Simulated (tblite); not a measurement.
# C2H4O2Si (SMILES O=C=C(O)[SiH3]) at GFN1-xTB

Aim: the electronic atomisation energy of C2H4O2Si at GFN1-xTB, from 5 runs. 

Program for the calculation: tblite 0.8.0.

16 further runs of the same task are left out: 16 set aside as unsound or not needed.

## (1) The system as given

C2H4O2Si: 9 atoms, total charge 0, spin state singlet. SMILES: `O=C=C(O)[SiH3]`. The coordinates come from a GFN2-xTB relaxation. This is one conformer, not always the lowest.

Bond lengths: O1–C2 1.170 Å, C2–C3 1.295 Å, C3–O4 1.391 Å, C3–Si5 1.897 Å, O4–H6 0.962 Å, Si5–H7 1.462 Å, Si5–H8 1.461 Å, Si5–H9 1.469 Å. Some angles: O1–C2–C3 169.2°, C2–C3–O4 124.3°, C2–C3–Si5 113.2°, O4–C3–Si5 122.4°, C3–O4–H6 108.5°, C3–Si5–H7 110.9°, C3–Si5–H8 111.1°, C3–Si5–H9 102.7°, H7–Si5–H8 110.6°, H7–Si5–H9 110.6°.

## (2) Energy and forces at GFN1-xTB

Input file job.py:

```python
import json
import numpy as np
from ase import Atoms
from ase.units import Bohr
from tblite.ase import TBLite
from ase.units import Debye

atoms = Atoms(["O", "C", "C", "O", "Si", "H", "H", "H", "H"], positions=Bohr * np.array([
    [1.929108, -3.324803, -3.516572],
    [1.730857, -1.485060, -2.305749],
    [1.137615, 0.345102, -0.792041],
    [2.452033, 2.615797, -0.625669],
    [-1.709730, -0.383860, 1.260447],
    [1.628434, 3.670037, 0.604334],
    [-3.966649, -0.760671, -0.286747],
    [-1.246558, -2.587111, 2.858967],
    [-1.955073, 1.910570, 2.803050],
]))
start = atoms.get_positions()

atoms.calc = TBLite(method="GFN1-xTB", accuracy=0.1, spin_polarization=1.0, verbosity=0)
print(f"E: {atoms.get_potential_energy():.6f} eV")
print(f"Dipole: {np.linalg.norm(atoms.get_dipole_moment()) / Debye:.4f} D")
print("Charges:", np.round(atoms.get_charges(), 4))
print("Forces (eV/angstrom):")
for a, F in zip(atoms, atoms.get_forces()):
    print(f"{a.symbol:<2} {F[0]:11.6f} {F[1]:11.6f} {F[2]:11.6f}")
json.dump(dict(energy=atoms.get_potential_energy(), forces=atoms.get_forces().tolist(), dipole=atoms.get_dipole_moment().tolist(), charges=atoms.get_charges().tolist(),
               symbols=atoms.get_chemical_symbols(), start=start.tolist(), final=atoms.positions.tolist()), open("results.json", "w"))
```

On the command line:

```
$ python job.py
```

Standard output:

```text
E: -478.589607 eV
Dipole: 3.9571 D
Charges: [-0.3931  0.4151  0.0429 -0.5214  0.2906  0.352  -0.0588 -0.0583 -0.069 ]
Forces (eV/angstrom):
O    -0.080132    0.161671    0.176993
C     0.347941   -0.719288   -0.727653
C    -0.609660    0.037056    0.556901
O     0.232892    0.246016   -0.054695
Si    0.136442    0.143790   -0.045529
H    -0.009279    0.241049    0.137075
H     0.100875   -0.026670    0.142518
H    -0.099122    0.106413   -0.092054
H    -0.019957   -0.190036   -0.093557
```

It took 0.91 s on 1 thread of Intel Xeon at 2.50GHz (Skylake/Cascade Lake), shared host.

## (3) The C atom: the energy at GFN1-xTB

Input file molecule.xyz:

```xyz
1

C      0.000000     0.000000     0.000000
```

Input file calc.py:

```python
# GFN1-xTB single point
import json
import numpy as np
from tblite.interface import Calculator
from tblite.interface import symbols_to_numbers

symbols = list(map(str, np.loadtxt("molecule.xyz", skiprows=2, usecols=0, dtype=str, ndmin=1)))
numbers = np.array(symbols_to_numbers(symbols))
positions = np.loadtxt("molecule.xyz", skiprows=2, usecols=(1, 2, 3), ndmin=2) / 0.52917721

tb = Calculator("GFN1-xTB", numbers, positions, charge=0, uhf=2)
tb.set("accuracy", 0.1)
tb.add("spin-polarization", 1.0)
result = tb.singlepoint()

print(f"E(total): {result.get('energy') * 627.5095:.8f} kcal/mol")
eps = np.atleast_2d(result.get("orbital-energies")) * 27.211386
occ = np.atleast_2d(result.get("orbital-occupations"))
filled = occ.sum(axis=0) if eps.shape[0] == 1 else occ[0]
homo = np.nonzero(filled > 0.5)[0].max()
print("  MO   occupation   energy/eV")
for i in range(max(0, homo - 4), min(eps.shape[1], homo + 5)):
    print(f"{i + 1:4d} {filled[i]:10.4f} {eps[0, i]:12.4f}")
mu = result.get("dipole") * 2.541746
print(f"Dipole moment: {np.linalg.norm(mu):.4f} D, components " + " ".join(f"{c:.4f}" for c in mu))
q = result.get("charges")
print("Charges:", " ".join(f"{s}{i + 1}={c:+.4f}" for i, (s, c) in enumerate(zip(symbols, q))))
out = {k: np.asarray(result.get(k)).tolist() for k in ("energy", "gradient", "charges", "dipole", "orbital-energies", "orbital-occupations")}
out.update(symbols=symbols, positions=(positions * 0.529177210903).tolist())
json.dump(out, open("results.json", "w"))
```

Run the same way, it converges to -1.78467 Eh (log not shown).

## (4) The H atom: a single-point energy at GFN1-xTB

Input file calc.py:

```python
import json
import numpy as np
from ase import Atoms
from ase.units import Bohr
from tblite.ase import TBLite
from ase.units import Hartree
from ase.units import Debye

mol = Atoms(["H"], positions=Bohr * np.array([
    [0.000000, 0.000000, 0.000000],
]))
start = mol.get_positions()

mol.calc = TBLite(
    method="GFN1-xTB",
    multiplicity=2,
    accuracy=0.1,
    spin_polarization=1.0,
    verbosity=0,
)
print(f"E: {mol.get_potential_energy() / Hartree:.6f} Eh")
print(f"Dipole: {np.linalg.norm(mol.get_dipole_moment()) / Debye:.4f} D")
for a, q in zip(mol, mol.get_charges()):
    print(f"{a.symbol}{a.index + 1} {q:+.4f}")
json.dump(dict(energy=mol.get_potential_energy(), forces=mol.get_forces().tolist(), dipole=mol.get_dipole_moment().tolist(), charges=mol.get_charges().tolist(),
               symbols=mol.get_chemical_symbols(), start=start.tolist(), final=mol.positions.tolist()), open("results.json", "w"))
```

Run the same way, it converges to -0.43724 Eh (log not shown).

## (5) The O atom: the energy at GFN1-xTB

Input file script.py:

```python
import json
import numpy as np
from tblite.interface import Calculator

symbols = ["O"]
numbers = np.array([8])
positions = np.array([  # bohr
    [0.000000, 0.000000, 0.000000],
])

calculator = Calculator("GFN1-xTB", numbers, positions, charge=0, uhf=2)
calculator.set("verbosity", 0)
calculator.set("accuracy", 0.1)
calculator.add("spin-polarization", 1.0)
wfn = calculator.singlepoint()

print(f"total energy: {wfn.get('energy'):.8f} Eh")
eps = np.atleast_2d(wfn.get("orbital-energies")) * 27.211386
occ = np.atleast_2d(wfn.get("orbital-occupations"))
filled = occ.sum(axis=0) if eps.shape[0] == 1 else occ[0]
homo = np.nonzero(filled > 0.5)[0].max()
print(f"HOMO {eps[0, homo]:.4f} eV")
if homo + 1 < eps.shape[1]:
    print(f"LUMO {eps[0, homo + 1]:.4f} eV, gap {eps[0, homo + 1] - eps[0, homo]:.4f} eV")
mu = wfn.get("dipole") * 2.541746
print(f"|mu|: {np.linalg.norm(mu):.4f} D, components " + " ".join(f"{c:.4f}" for c in mu))
q = wfn.get("charges")
print("Charges:", " ".join(f"{s}{i + 1}={c:+.4f}" for i, (s, c) in enumerate(zip(symbols, q))))
out = {k: np.asarray(wfn.get(k)).tolist() for k in ("energy", "gradient", "charges", "dipole", "orbital-energies", "orbital-occupations")}
out.update(symbols=symbols, positions=(positions * 0.529177210903).tolist())
json.dump(out, open("results.json", "w"))
```

Run the same way, it converges to -4.40654 Eh (log not shown).

## (6) The Si atom: a single-point energy at GFN1-xTB

Input file geom.xyz:

```xyz
1

Si     0.000000     0.000000     0.000000
```

Input file xtb_job.py:

```python
import json
import numpy as np
from tblite.interface import Calculator
from tblite.interface import symbols_to_numbers

symbols = list(map(str, np.loadtxt("geom.xyz", skiprows=2, usecols=0, dtype=str, ndmin=1)))
numbers = np.array(symbols_to_numbers(symbols))
positions = np.loadtxt("geom.xyz", skiprows=2, usecols=(1, 2, 3), ndmin=2) / 0.5291772

xtb = Calculator("GFN1-xTB", numbers, positions, charge=0, uhf=2)
xtb.set("accuracy", 0.1)
xtb.add("spin-polarization", 1.0)
res = xtb.singlepoint()

print(f"Total energy: {res.get('energy'):.8f} Eh")
eps = np.atleast_2d(res.get("orbital-energies")) * 27.211386
occ = np.atleast_2d(res.get("orbital-occupations"))
filled = occ.sum(axis=0) if eps.shape[0] == 1 else occ[0]
homo = np.nonzero(filled > 0.5)[0].max()
print(f"HOMO {eps[0, homo]:.4f} eV")
if homo + 1 < eps.shape[1]:
    print(f"LUMO {eps[0, homo + 1]:.4f} eV, gap {eps[0, homo + 1] - eps[0, homo]:.4f} eV")
mu = res.get("dipole") * 2.541746
print(f"Dipole moment: {np.linalg.norm(mu):.4f} D, components " + " ".join(f"{c:.4f}" for c in mu))
q = res.get("charges")
print("Charges:", " ".join(f"{s}{i + 1}={c:+.4f}" for i, (s, c) in enumerate(zip(symbols, q))))
out = {k: np.asarray(res.get(k)).tolist() for k in ("energy", "gradient", "charges", "dipole", "orbital-energies", "orbital-occupations")}
out.update(symbols=symbols, positions=(positions * 0.529177210903).tolist())
json.dump(out, open("results.json", "w"))
```

Run the same way, it converges to -1.65220 Eh (log not shown).

## (7) What came out

At GFN1-xTB:

```
                                      quantity         value
                        molecule: total energy  -17.58784 Eh
                       molecule: dipole moment        3.96 D
            molecule: largest force on an atom    1.081 eV/Å
                          C atom: total energy   -1.78467 Eh
                         C atom: dipole moment        0.00 D
 C atom: HOMO energy (as the program lists it)     -11.29 eV
              C atom: largest force on an atom    0.000 eV/Å
                          H atom: total energy   -0.43724 Eh
                         H atom: dipole moment        0.00 D
              H atom: largest force on an atom    0.000 eV/Å
                          O atom: total energy   -4.40654 Eh
                         O atom: dipole moment        0.00 D
 O atom: HOMO energy (as the program lists it)     -19.40 eV
              O atom: largest force on an atom    0.000 eV/Å
                         Si atom: total energy   -1.65220 Eh
                        Si atom: dipole moment        0.00 D
Si atom: HOMO energy (as the program lists it)      -8.34 eV
Si atom: LUMO energy (as the program lists it)      -3.14 eV
             Si atom: largest force on an atom    0.000 eV/Å
                 electronic atomisation energy     49.096 eV
```

**Reading.** Taking the molecule apart into free atoms costs 49.10 eV (4737 kJ/mol), before zero-point energy and without spin-orbit coupling. The largest force (molecule) is 1.08 eV/Å: the shape isn't a stationary point for this species at this level. Tight-binding and semi-empirical models aren't fitted to free atoms, so this value can be far from the true one. Mulliken charges (molecule) run from -0.52 on O4 to +0.42 on C2.
